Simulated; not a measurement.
## CH₅GeNS, SMILES S[CH]1[NH][GeH2]1: vertical energies of changing the electron count, step by step

Computed with the DFT code, driven from Python.

Typed at the interpreter:
```pycon
>>> import dft as az
>>> BASIS = "def2-SVPD"
>>> FUNCTIONAL = "pbe"
>>> def single_point(molecule, charge=0, unpaired=0):
...     calc = molecule.calculation().basis(gaussian=BASIS).functional(FUNCTIONAL)
...     if charge:
...         calc = calc.charge(charge)
...     if unpaired:
...         calc = calc.spin("collinear", total=unpaired)
...     report = calc.run(threads=1, backend="cpu").report
...     if report["published_state_doubts"]:
...         print("  doubts:", report["published_state_doubts"])
...     return report["free_energy_ev"]
...
>>> GEOMETRY = """
... S    -1.53860   -0.42170    1.46260
... C    -0.81420    0.32730   -0.03850
... N     0.39750    0.95140    0.23590
... Ge    0.72060   -0.70410   -0.70650
... H    -0.37680   -0.68500    2.09270
... H    -1.43790    0.88040   -0.78590
... H     0.61630    1.71230   -0.44640
... H     1.33550   -1.72760    0.24910
... H     1.18610   -0.37930   -2.08000
... """
>>> geometry = az.Crystal.molecule()
>>> for line in GEOMETRY.strip().splitlines():
...     symbol, *xyz = line.split()
...     geometry = geometry.atom(symbol, [float(v) for v in xyz])
...
>>> # total-energy differences at one geometry
>>> parent = single_point(geometry, 0, 0)

>>> cation = single_point(geometry, 1, 1)
>>> print(f"E(N)   = {parent:.5f} eV")
E(N)   = -69931.57441 eV
>>> print(f"E(N-1) = {cation:.5f} eV  (1 unpaired)")
E(N-1) = -69923.79644 eV  (1 unpaired)
>>> print(f"vertical ionisation energy {cation - parent:.3f} eV")
vertical ionisation energy 7.778 eV
>>> anion = single_point(geometry, -1, 1)
>>> print(f"E(N+1) = {anion:.5f} eV  (1 unpaired)")
E(N+1) = -69930.81445 eV  (1 unpaired)
>>> print(f"vertical electron affinity {parent - anion:.3f} eV" + ("" if anion < parent else " (unbound in this basis)"))
vertical electron affinity -0.760 eV (unbound in this basis)
>>> print(f"fundamental gap IP - EA = {cation + anion - 2 * parent:.3f} eV")
fundamental gap IP - EA = 8.538 eV
```

At this unrelaxed geometry removing an electron costs 7.78 eV and an added one is unbound in this basis (by 0.76 eV).

Caveats:
- Total energies depend on the basis set; only differences at equal settings carry meaning.
- The geometry is a force-field or estimated start, not a minimum of this method, and the basis set is short of its limit. All parts are taken at fixed geometry, without zero-point energy. At an unrelaxed start these energies can be a whole eV from those at the minimum, and a small affinity can change sign.
- A negative electron affinity means that the anion is unbound here; its size hangs on the basis and tends to about zero as the basis grows, and so does its part in any gap built on it.
- The whole script took 40 s on 1 thread of Arm Neoverse V1, on a shared host, peak memory 0.36 GiB.

(Lines on the test bed's own set-up are left out of the output.)
